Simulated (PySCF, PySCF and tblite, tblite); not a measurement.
**C6H8F2O: a path driven as ring inversion, and NMR exchange**

How fast is ring inversion in C6H8F2O (`FC1(F)CCC=COC1`), and when do the exchanging lines merge?

Computed with tblite 0.8.0 (tight binding) and PySCF 2.14.0 (DFT, with response routines of our own); each step states its level. Atoms count from 0 throughout.

## 1. The molecule as given

17 atoms, charge 0, multiplicity 1; geometry from: force field or distance geometry start.

Bonds of the start (Å): C1–C3 1.52, C1–C8 1.52, C1–F2 1.34, C3–C4 1.53, C3–H10 1.09, C3–H9 1.10, C4–C5 1.50, C4–H11 1.09, C4–H12 1.09, C5–C6 1.34, C5–H13 1.10, C6–H14 1.09, C6–O7 1.36, C8–H15 1.10, C8–H16 1.10, F0–C1 1.37, O7–C8 1.44.

## 2. GFN2-xTB relaxation, start minimum

Job settings and geometry (Å):

```
{"job": {"xc": "GFN2-xTB", "basis": "xTB", "kind": "relax"}, "charge": 0, "multiplicity": 1}
F     -1.930200    -1.169600     0.846100
C     -1.419300    -0.378600    -0.150700
F     -2.371100    -0.311700    -1.094800
C     -0.213200    -1.087400    -0.736000
C      1.009500    -1.023000     0.187500
C      1.658600     0.329400     0.215200
C      1.100200     1.518800    -0.055400
O     -0.209000     1.804000    -0.284200
C     -1.152000     0.998700     0.439800
H     -0.479100    -2.150000    -0.876400
H      0.015100    -0.692400    -1.722800
H      0.766300    -1.347500     1.201000
H      1.747300    -1.729800    -0.197400
H      2.740400     0.319500     0.407100
H      1.683600     2.433500    -0.134700
H     -2.103700     1.560000     0.450800
H     -0.850500     0.938200     1.494900
```

Run with:

```bash
OMP_NUM_THREADS=1 python ens_run.py task.json out
```

One launch serves the whole session.

What it wrote:

```text
step      E/eV     max force
  0    -828.40211    1.170
  1    -828.45803    0.665
  2    -828.46915    0.473
  3    -828.47666    0.229
  4    -828.48563    0.192
  5    -828.48909    0.173
  6    -828.49184    0.080
  7    -828.49297    0.070
  8    -828.49379    0.060
  9    -828.49448    0.073
 10    -828.49519    0.056
 11    -828.49583    0.056
 12    -828.49637    0.053
 13    -828.49679    0.044
 14    -828.49712    0.043
 15    -828.49744    0.051
 16    -828.49780    0.048
 17    -828.49819    0.049
 18    -828.49855    0.045
 19    -828.49885    0.046
 20    -828.49912    0.041
 21    -828.49944    0.044
 22    -828.49984    0.054
 23    -828.50028    0.067
 24    -828.50066    0.050
 25    -828.50092    0.038
 26    -828.50110    0.032
 27    -828.50123    0.034
 28    -828.50135    0.035
 29    -828.50144    0.030
 30    -828.50150    0.019
 31    -828.50154    0.015
 32    -828.50157    0.016
 33    -828.50161    0.018
 34    -828.50165    0.015
 35    -828.50167    0.012
 36    -828.50170    0.011
 37    -828.50172    0.014
 38    -828.50174    0.013
 39    -828.50176    0.010
 40    -828.50178    0.010
 41    -828.50180    0.013
 42    -828.50183    0.015
 43    -828.50187    0.018
 44    -828.50193    0.022
 45    -828.50201    0.025
 46    -828.50209    0.025
 47    -828.50217    0.019
 48    -828.50222    0.016
 49    -828.50226    0.016
 50    -828.50230    0.018
 51    -828.50234    0.019
 52    -828.50237    0.013
 53    -828.50239    0.009
 54    -828.50240    0.008
 55    -828.50241    0.010
 56    -828.50243    0.009
 57    -828.50244    0.006
 58    -828.50244    0.007
 59    -828.50245    0.007
 60    -828.50247    0.010
 61    -828.50248    0.011
 62    -828.50249    0.008
 63    -828.50250    0.007
 64    -828.50251    0.007
 65    -828.50252    0.006
 66    -828.50253    0.005
 67    -828.50253    0.004
 68    -828.50253    0.003
 69    -828.50254    0.004
 70    -828.50254    0.003
 71    -828.50254    0.003
 72    -828.50254    0.002
```

The energy fell by 0.100 eV, and the atoms moved 0.07 Å (root mean square).

## 3. Relaxed scan, ring torsion 0 driven

Job settings and geometry (Å):

```
{"job": {"xc": "GFN2-xTB", "basis": "xTB", "coordinate": [["t", [8, 1, 3, 4], 1.0]], "kind": "drive"}, "charge": 0, "multiplicity": 1}
F     -1.994364    -1.170234     0.802783
C     -1.412370    -0.388012    -0.161872
F     -2.368486    -0.284176    -1.131082
C     -0.189033    -1.091599    -0.726289
C      1.008160    -1.008390     0.221122
C      1.675346     0.338466     0.168599
C      1.096302     1.506262    -0.075890
O     -0.231159     1.794254    -0.223078
C     -1.145345     0.986479     0.467264
H     -0.466241    -2.131982    -0.909580
H      0.054260    -0.624548    -1.682423
H      0.693586    -1.260787     1.238771
H      1.741101    -1.758927    -0.080309
H      2.746933     0.337690     0.292504
H      1.682886     2.407822    -0.193276
H     -2.087374     1.542762     0.483651
H     -0.811198     0.816950     1.499195
```

What it wrote:

```text
point  coordinate     E/eV
  0     29.900     -828.48468
  1     15.100     -828.45029
  2      0.200     -828.41960
  3    -14.700     -828.40435
  4    -29.400     -828.39135
  5    -43.800     -828.35314
```

The highest point is number 5, 3.0 kcal/mol above the first.

## 4. Relaxed scan, ring torsion 1 driven

Job settings and geometry (Å):

```
{"job": {"xc": "GFN2-xTB", "basis": "xTB", "coordinate": [["t", [1, 3, 4, 5], 1.0]], "kind": "drive"}, "charge": 0, "multiplicity": 1}
F     -1.998856    -1.166832     0.794876
C     -1.414063    -0.383439    -0.167191
F     -2.368489    -0.275801    -1.137560
C     -0.191286    -1.088531    -0.730764
C      1.004252    -1.007906     0.218969
C      1.674215     0.337686     0.168364
C      1.097118     1.507165    -0.072758
O     -0.229744     1.798111    -0.219432
C     -1.145823     0.988744     0.466400
H     -0.470203    -2.128338    -0.915027
H      0.054195    -0.621638    -1.686414
H      0.686886    -1.259608     1.235940
H      1.736182    -1.760002    -0.080742
H      2.745918     0.334573     0.291335
H      1.685497     2.407883    -0.187591
H     -2.087300     1.545841     0.483916
H     -0.813075     0.815104     1.498015
```

What it wrote:

```text
point  coordinate     E/eV
  0    -64.300     -828.45850
  1    -50.500     -828.35518
  2    -35.600     -828.37502
  3    -21.600     -828.33125
  4     -7.300     -828.29466
  5      7.100     -828.28566
  6     21.400     -828.30801
  7     35.600     -828.34528
  8     49.600     -828.37813
  9     63.400     -828.38829
 10     77.100     -828.36815
```

The highest point is number 5, 4.0 kcal/mol above the first.

## 5. Relaxed scan, ring torsion 5 driven

Job settings and geometry (Å):

```
{"job": {"xc": "GFN2-xTB", "basis": "xTB", "coordinate": [["t", [6, 7, 8, 1], 1.0]], "kind": "drive"}, "charge": 0, "multiplicity": 1}
F     -2.539600    -0.888332    -0.231116
C     -1.301783    -0.320578    -0.413507
F     -1.230950    -0.075393    -1.749981
C     -0.240793    -1.324536     0.008776
C      1.163100    -0.900197    -0.413249
C      1.665609     0.378831     0.190127
C      1.029633     1.527721     0.378864
O     -0.265555     1.889807     0.142396
C     -1.313244     0.995124     0.376516
H     -0.302993    -1.446176     1.091748
H     -0.486370    -2.279625    -0.460971
H      1.852328    -1.705469    -0.154833
H      1.178603    -0.793752    -1.503367
H      2.717612     0.379602     0.433750
H      1.578979     2.390988     0.735613
H     -2.220537     1.541178     0.099375
H     -1.370219     0.724957     1.441980
```

What it wrote:

```text
point  coordinate     E/eV
  0    -46.600     -828.38135
  1    -32.800     -828.36348
  2    -19.000     -828.34470
  3     -5.200     -828.33018
  4      8.700     -828.32476
  5     22.700     -828.33284
  6     36.500     -828.35334
  7     50.300     -828.37947
  8     64.400     -828.47017
  9     77.700     -828.50147
```

The highest point is number 4, 1.3 kcal/mol above the first.

## 6. Nudged elastic band, leg 1

Job settings and geometry (Å):

```
{"job": {"xc": "GFN2-xTB", "basis": "xTB", "kind": "neb"}, "charge": 0, "multiplicity": 1}
F     -1.994364    -1.170234     0.802783
C     -1.412370    -0.388012    -0.161872
F     -2.368486    -0.284176    -1.131082
C     -0.189033    -1.091599    -0.726289
C      1.008160    -1.008390     0.221122
C      1.675346     0.338466     0.168599
C      1.096302     1.506262    -0.075890
O     -0.231159     1.794254    -0.223078
C     -1.145345     0.986479     0.467264
H     -0.466241    -2.131982    -0.909580
H      0.054260    -0.624548    -1.682423
H      0.693586    -1.260787     1.238771
H      1.741101    -1.758927    -0.080309
H      2.746933     0.337690     0.292504
H      1.682886     2.407822    -0.193276
H     -2.087374     1.542762     0.483651
H     -0.811198     0.816950     1.499195
```

What it wrote:

```text
image   E - E0 / eV
  0       0.0000
  1       0.1827
  2       0.0644
  3       0.8169
  4       0.0732
  5       0.2203
  6       0.1117
```

The run did not converge, so its numbers are no properties of the molecule.

## 7. Saddle search, leg 1

Job settings and geometry (Å):

```
{"job": {"xc": "GFN2-xTB", "basis": "xTB", "kind": "saddle"}, "charge": 0, "multiplicity": 1}
F     -2.536173    -0.681687    -0.547408
C     -1.258101    -0.189813    -0.452006
F     -1.015657     0.370932    -1.665488
C     -0.326322    -1.361223    -0.190501
C      1.162967    -0.996945    -0.069590
C      1.585659     0.447471    -0.050031
C      0.959784     1.600545     0.142982
O     -0.337777     1.918181     0.390604
C     -1.245184     0.886719     0.642512
H     -0.687113    -1.836108     0.724605
H     -0.470356    -2.070314    -1.008494
H      1.567473    -1.469486     0.831984
H      1.694502    -1.449151    -0.911645
H      2.649930     0.542778    -0.218360
H      1.523176     2.522751     0.091741
H     -2.229707     1.361429     0.681810
H     -1.037099     0.403920     1.607286
```

What it wrote:

```text
step      E/eV     max force
  0    -828.28566   0.0416
  1    -828.28496   0.0446
  2    -828.28505   0.0022
lowest wavenumbers (cm-1): -133.0 95.7 168.9 231.8 297.3 357.5
```

Point group C1; 1 imaginary mode, 133i cm⁻¹, carried by C4, H12, H11, C3. Steps downhill from it reached both ends.

## 8. Nudged elastic band, leg 2

Job settings and geometry (Å):

```
{"job": {"xc": "GFN2-xTB", "basis": "xTB", "kind": "neb"}, "charge": 0, "multiplicity": 1}
F     -2.542080    -0.876627    -0.257723
C     -1.299647    -0.312618    -0.418926
F     -1.210702    -0.054358    -1.751739
C     -0.248238    -1.324645     0.008252
C      1.161225    -0.909922    -0.403925
C      1.664314     0.376654     0.182635
C      1.030645     1.526270     0.374805
O     -0.266633     1.892496     0.160821
C     -1.314130     0.995028     0.384405
H     -0.318989    -1.447562     1.090603
H     -0.496442    -2.277717    -0.464305
H      1.844689    -1.713439    -0.125119
H      1.190220    -0.821291    -1.495468
H      2.720672     0.382658     0.407126
H      1.586531     2.390984     0.717440
H     -2.221196     1.543637     0.111423
H     -1.372397     0.714746     1.447257
```

What it wrote:

```text
image   E - E0 / eV
  0       0.0000
  1       0.0357
  2       0.0649
  3      -0.0006
  4      -0.0377
  5      -0.0847
  6      -0.1117
```

The highest point is number 2, 1.5 kcal/mol above the first.

## 9. Saddle search, leg 2

Job settings and geometry (Å):

```
{"job": {"xc": "GFN2-xTB", "basis": "xTB", "kind": "saddle"}, "charge": 0, "multiplicity": 1}
F     -2.480160    -0.889885    -0.389102
C     -1.241114    -0.296787    -0.393995
F     -1.031078     0.011095    -1.707151
C     -0.206702    -1.296591     0.096202
C      1.180195    -0.954519    -0.435471
C      1.674546     0.397484    -0.025212
C      1.032849     1.431042     0.503887
O     -0.248322     1.650613     0.904673
C     -1.390292     0.983006     0.429615
H     -0.216253    -1.301638     1.187116
H     -0.505544    -2.285928    -0.257363
H      1.887904    -1.705473    -0.075031
H      1.175669    -1.018746    -1.528518
H      2.728933     0.548888    -0.204625
H      1.602853     2.316055     0.762649
H     -1.974435     1.689520    -0.179040
H     -1.989051     0.721864     1.311367
```

What it wrote:

```text
step      E/eV     max force
  0    -828.32590   0.0364
  1    -828.32604   0.0514
  2    -828.32619   0.0191
  3    -828.32620   0.0022
lowest wavenumbers (cm-1): -119.1 70.6 207.2 247.1 293.0 353.3
```

Point group C1; 1 imaginary mode, 119i cm⁻¹, carried by O7, C8, H15, H16. Steps downhill from it reached both ends.

## 10. Shieldings, start: PBE/pcSseg-1

Job settings and geometry (Å):

```
{"job": {"kind": "nmr", "xc": "PBE", "basis": "pcSseg-1", "pop": false}, "charge": 0, "multiplicity": 1}
F     -1.994364    -1.170234     0.802783
C     -1.412370    -0.388012    -0.161872
F     -2.368486    -0.284176    -1.131082
C     -0.189033    -1.091599    -0.726289
C      1.008160    -1.008390     0.221122
C      1.675346     0.338466     0.168599
C      1.096302     1.506262    -0.075890
O     -0.231159     1.794254    -0.223078
C     -1.145345     0.986479     0.467264
H     -0.466241    -2.131982    -0.909580
H      0.054260    -0.624548    -1.682423
H      0.693586    -1.260787     1.238771
H      1.741101    -1.758927    -0.080309
H      2.746933     0.337690     0.292504
H      1.682886     2.407822    -0.193276
H     -2.087374     1.542762     0.483651
H     -0.811198     0.816950     1.499195
```

What it wrote:

```text
coarse grid: 14736 points
cycle   1  E = -507.4648330828  dE =  1.162e+00  |g| = 9.078e-01  |ddm| = 3.743e+00
cycle   2  E = -507.1569714706  dE =  3.079e-01  |g| = 1.628e+00  |ddm| = 1.948e+00
cycle   3  E = -507.6090660019  dE = -4.521e-01  |g| = 1.849e-01  |ddm| = 1.328e+00
cycle   4  E = -507.6146702190  dE = -5.604e-03  |g| = 9.169e-02  |ddm| = 2.008e-01
cycle   5  E = -507.6161907087  dE = -1.520e-03  |g| = 3.820e-02  |ddm| = 1.025e-01
cycle   6  E = -507.6165298146  dE = -3.391e-04  |g| = 1.204e-02  |ddm| = 4.417e-02
cycle   7  E = -507.6165648081  dE = -3.499e-05  |g| = 2.169e-03  |ddm| = 1.197e-02
cycle   8  E = -507.6165656919  dE = -8.838e-07  |g| = 6.121e-04  |ddm| = 2.249e-03
final grid: 144640 points
cycle   9  E = -507.7233701774  dE = -6.891e-05  |g| = 2.170e-02  |ddm| = 5.544e-02
cycle  10  E = -507.7230662982  dE =  3.039e-04  |g| = 4.548e-02  |ddm| = 4.654e-02
cycle  11  E = -507.7234527836  dE = -3.865e-04  |g| = 6.571e-03  |ddm| = 3.606e-02
cycle  12  E = -507.7234633875  dE = -1.060e-05  |g| = 1.583e-03  |ddm| = 7.252e-03
cycle  13  E = -507.7234638867  dE = -4.992e-07  |g| = 4.448e-04  |ddm| = 1.541e-03
cycle  14  E = -507.7234639304  dE = -4.369e-08  |g| = 7.832e-05  |ddm| = 3.994e-04
cycle  15  E = -507.7234639316  dE = -1.123e-09  |g| = 3.119e-05  |ddm| = 8.991e-05
cycle  16  E = -507.7234639317  dE = -1.710e-10  |g| = 9.862e-06  |ddm| = 3.082e-05
converged SCF energy = -507.7234639317

GIAO shielding tensors (ppm)
atom      isotropic    diamagn.    paramagn.     s11        s22        s33       span
  0 F      276.165     474.362    -198.197    184.034    307.693    336.767    152.733
  1 C       47.625     246.209    -198.584     32.915     45.910     64.051     31.136
  2 F      263.700     473.073    -209.373    178.047    282.738    330.315    152.268
  3 C      139.446     250.981    -111.535    126.004    137.434    154.900     28.897
  4 C      156.453     248.472     -92.019    148.891    153.681    166.786     17.896
  5 C       71.766     256.812    -185.046    -23.454     92.044    146.708    170.162
  6 C       27.193     247.535    -220.343    -67.024     57.726     90.876    157.899
  7 O      210.326     395.412    -185.086    117.283    225.272    288.423    171.141
  8 C      101.324     248.958    -147.634     73.857     91.043    139.072     65.215
  9 H       29.285      29.747      -0.462     24.766     28.689     34.398      9.632
 10 H       28.908      31.468      -2.560     26.784     28.132     31.808      5.024
 11 H       28.869      30.644      -1.775     26.020     27.405     33.183      7.162
 12 H       29.627      29.564       0.063     24.451     28.405     36.025     11.574
 13 H       26.700      30.612      -3.911     24.331     27.022     28.748      4.417
 14 H       25.146      28.738      -3.592     21.805     26.563     27.070      5.265
 15 H       27.077      28.270      -1.193     22.931     27.571     30.728      7.796
 16 H       26.979      30.851      -3.872     24.011     27.972     28.953      4.942
```

It took 38 s on 1 thread of Arm Neoverse V2, shared host; peak memory 0.71 GiB.

In short: HOMO -5.65 eV, LUMO -0.57 eV; dipole 2.02 D.

## 11. Shieldings, saddle of leg 1: PBE/pcSseg-1

Job settings and geometry (Å):

```
{"job": {"kind": "nmr", "xc": "PBE", "basis": "pcSseg-1", "pop": false}, "charge": 0, "multiplicity": 1}
F     -2.540908    -0.680973    -0.533083
C     -1.261775    -0.186784    -0.452643
F     -1.039985     0.383875    -1.665314
C     -0.324973    -1.358971    -0.210610
C      1.161084    -0.994988    -0.047866
C      1.587463     0.448596    -0.060771
C      0.962388     1.601937     0.132370
O     -0.331755     1.916282     0.400735
C     -1.236267     0.881108     0.651395
H     -0.701230    -1.862893     0.681843
H     -0.451607    -2.043960    -1.051652
H      1.530977    -1.437349     0.883473
H      1.718177    -1.477684    -0.854232
H      2.648514     0.542904    -0.248359
H      1.520525     2.525917     0.061546
H     -2.220759     1.355120     0.703749
H     -1.019867     0.387862     1.609419
```

What it wrote:

```text
coarse grid: 14736 points
cycle   1  E = -507.4570950675  dE =  1.173e+00  |g| = 9.042e-01  |ddm| = 3.758e+00
cycle   2  E = -507.1501274534  dE =  3.070e-01  |g| = 1.627e+00  |ddm| = 2.042e+00
cycle   3  E = -507.5999909001  dE = -4.499e-01  |g| = 1.995e-01  |ddm| = 1.394e+00
cycle   4  E = -507.6064634636  dE = -6.473e-03  |g| = 9.931e-02  |ddm| = 2.188e-01
cycle   5  E = -507.6082910168  dE = -1.828e-03  |g| = 4.095e-02  |ddm| = 1.135e-01
cycle   6  E = -507.6086859981  dE = -3.950e-04  |g| = 1.174e-02  |ddm| = 4.679e-02
cycle   7  E = -507.6087179380  dE = -3.194e-05  |g| = 1.935e-03  |ddm| = 1.134e-02
cycle   8  E = -507.6087185753  dE = -6.374e-07  |g| = 6.842e-04  |ddm| = 2.106e-03
final grid: 144640 points
cycle   9  E = -507.7152180179  dE = -4.653e-05  |g| = 2.164e-02  |ddm| = 4.699e-02
cycle  10  E = -507.7149107954  dE =  3.072e-04  |g| = 4.568e-02  |ddm| = 4.698e-02
cycle  11  E = -507.7153002936  dE = -3.895e-04  |g| = 6.576e-03  |ddm| = 3.638e-02
cycle  12  E = -507.7153110060  dE = -1.071e-05  |g| = 1.428e-03  |ddm| = 7.240e-03
cycle  13  E = -507.7153113909  dE = -3.849e-07  |g| = 4.417e-04  |ddm| = 1.413e-03
cycle  14  E = -507.7153114340  dE = -4.309e-08  |g| = 6.054e-05  |ddm| = 3.936e-04
cycle  15  E = -507.7153114347  dE = -6.427e-10  |g| = 2.654e-05  |ddm| = 7.510e-05
converged SCF energy = -507.7153114347

GIAO shielding tensors (ppm)
atom      isotropic    diamagn.    paramagn.     s11        s22        s33       span
  0 F      258.009     472.350    -214.341    177.046    269.678    327.304    150.258
  1 C       51.036     244.166    -193.130     35.905     46.181     71.021     35.117
  2 F      287.009     476.479    -189.470    196.884    301.639    362.504    165.619
  3 C      140.796     250.122    -109.326    116.577    139.191    166.621     50.044
  4 C      160.837     246.393     -85.555    150.406    162.575    169.531     19.125
  5 C       80.769     257.127    -176.358     -3.165     99.929    145.542    148.707
  6 C       34.625     247.702    -213.077    -56.801     65.977     94.697    151.498
  7 O      204.458     394.589    -190.131    101.089    213.265    299.018    197.929
  8 C      104.350     250.315    -145.964     77.808     95.577    139.666     61.858
  9 H       29.383      30.923      -1.540     25.355     29.141     33.653      8.298
 10 H       28.917      29.793      -0.876     24.368     29.045     33.338      8.970
 11 H       29.033      29.175      -0.142     24.400     27.487     35.213     10.813
 12 H       29.221      29.260      -0.040     23.963     28.471     35.227     11.264
 13 H       27.283      30.260      -2.978     23.692     28.149     30.007      6.315
 14 H       25.407      28.483      -3.076     21.615     26.983     27.623      6.009
 15 H       27.153      28.860      -1.707     22.677     27.789     30.993      8.316
 16 H       27.184      31.248      -4.064     24.310     27.491     29.750      5.439
```

Run time: 36 s. Hardware: 1 thread of Arm Neoverse V2, shared host; peak memory 0.72 GiB.

In short: HOMO -5.41 eV, LUMO -0.26 eV; dipole 2.35 D.

[end of part 1 of 2]
